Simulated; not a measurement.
# TaV: one candidate structure

Aim: relax TaV from this start, CoSn type (P6/mmm, No. 191), and see where it ends.

Program: an electronic-structure code. Level of theory: DFT PBE, scalar-relativistic, plane waves, PAW. These are calculated values, not measurements.

**1. The system as given**

It takes space group P6/mmm (No. 191, hexagonal). Conventional cell: a = 5.132 Å, b = 5.132 Å, c = 4.141 Å, α = 90.00°, β = 90.00°, γ = 120.00°. Around Ta (site symmetry mmm) lie 6 V at 2.55 to 2.57 Å and 4 Ta at 2.57 Å. V (site symmetry 6/mmm) is surrounded by 6 Ta at 2.57 Å. V (site symmetry -6m2) has 6 Ta at 2.55 Å as nearest neighbours.

Coordinates:

```cif
data_structure
_symmetry_space_group_name_H-M 'P 1'
_symmetry_Int_Tables_number 1
_cell_length_a 5.1321
_cell_length_b 5.1321
_cell_length_c 4.1407
_cell_angle_alpha 90.000
_cell_angle_beta 90.000
_cell_angle_gamma 120.000
_cell_volume 94.45
loop_
_atom_site_label
_atom_site_type_symbol
_atom_site_fract_x
_atom_site_fract_y
_atom_site_fract_z
_atom_site_occupancy
Ta1 Ta 0.50000 0.00000 0.00000 1
Ta2 Ta 0.50000 0.50000 0.00000 1
Ta3 Ta 0.00000 0.50000 0.00000 1
V1 V 0.00000 0.00000 0.00000 1
V2 V 0.33333 0.66667 0.50000 1
V3 V 0.66667 0.33333 0.50000 1
```

**2. A first look at the start**

Input file input.yaml:

```yaml
crystal:
  lattice:
    - [5.1321219705, 0.0, 0.0]
    - [-2.5660609852, 4.4445480018, 0.0]
    - [0.0, 0.0, 4.1406893171]
  atoms:
    - { symbol: Ta, position: [0.5, 0.0, 0.0] }
    - { symbol: Ta, position: [0.5, 0.5, 0.0] }
    - { symbol: Ta, position: [0.0, 0.5, 0.0] }
    - { symbol: V, position: [0.0, 0.0, 0.0], spin: 2.0 }
    - { symbol: V, position: [0.3333333333, 0.6666666667, 0.5], spin: 2.0 }
    - { symbol: V, position: [0.6666666667, 0.3333333333, 0.5], spin: 2.0 }
basis:
  ecutwfc: 420
kpoints:
  mp_grid: { grid: [6, 6, 4] }
hamiltonian:
  xc: pbe
scf:
  occupations: { method: gaussian, width: 0.1 }
  lower_state_search: "off"
output:
  forces: true
  stress: true
  eigenvalues: true
  populations: true
magnetization:
  spin_polarized: true
```

Command:

```
dft run input.yaml --threads 1 --pin off --max-ram 2560MiB --backend cpu --events-out ev --progress --plain --runs-dir out
```

Output, cut to the lines that bear on the results:

```text
Warning: RAYON_NUM_THREADS=1 ignored (pool sized by the plan → 1); use --threads N
[...]
Pseudopotentials: kind: paw
Pseudopotential: Ta, paw, valence charge 13, recommended cutoff 420 eV (normal), Ta.paw
Pseudopotential: V, paw, valence charge 13, recommended cutoff 420 eV (normal), V.paw
Functional definition: PBE
[...]
Crystal: 6 atoms, lattice volume = 94.449 Å³
Basis set: ecut = 420 eV, 1843 PW (Γ), exchange–correlation on 72×72×60 points (8 copies of the dense FFT grid, shifted against one another)
Bands: 51, of which v1, the nominal top of the filled ones, is band 39 counted from 1 (38 counted from 0)
Symmetry: 24 space group operations
Space group: P6/mmm (ITA 191), of the structure as read, at distance tolerance 4.6e-5 Å
Magnetic group: BNS 191.233 (UNI 1463), of the structure as read, at distance tolerance 4.6e-5 Å
k-points: 21 of 144
[...]
WARN: the starting moments were not kept: the SCF closed with an absolute magnetisation of 3.1e-5 μB, where they sum to 6 μB in size (3 sites). That is at most 0.1 of that sum. Measured as dr2_m measures the in/out step, that magnetisation stands 1.3e-10 eV from none, at or under the [...]
--- Forces (eV/Å), atoms counted from 1 ---
  atom   1  Ta     0.00000000    -0.00000000     0.00000000
  atom   2  Ta    -0.00000000     0.00000000     0.00000000
  atom   3  Ta    -0.00000000    -0.00000000     0.00000000
  atom   4  V      0.00000000    -0.00000000     0.00000000
  atom   5  V      0.00000000    -0.00000000     0.00000000
  atom   6  V      0.00000000     0.00000000     0.00000000
[...]
--- Stress (GPa, compression-positive) ---
       49.479717       0.000000       0.000000
        0.000000      49.479717      -0.000000
        0.000000      -0.000000      27.454766
  P = ⅓ Tr σ = 42.1381 GPa (421.381 kbar)
--- Band table (eV; the first three rows and the last of 42) ---
[...]
--- Löwdin populations: 6 sites ---
  site symbol       q [e]    m [muB]
     0     Ta     13.1927    -0.0000
     1     Ta     13.1927    -0.0000
     2     Ta     13.1927    -0.0000
     3      V     12.5924    -0.0000
     4      V     12.7103     0.0000
     5      V     12.7103     0.0000
  spilling = 0.005241 (of n_electrons = 78.000000)
```

Run time: 32 s. Hardware: 1 thread of Arm Neoverse V2, shared host; peak memory 0.46 GiB.

By site:

```
atom  Löwdin electrons
 Ta1             13.19
 Ta2             13.19
 Ta3             13.19
  V4             12.59
  V5             12.71
  V6             12.71
```

The Löwdin counts miss 0.41 of the 78 electrons, which the atomic orbitals do not span, so they are no charges.

From the probe: pressure 42.1 GPa, largest force 0.00 eV/Å, gap on this mesh none (metal). With stress or forces this large, a rough relaxation on a coarse mesh goes ahead of the careful one.

(Continued in part 2 of 3.)
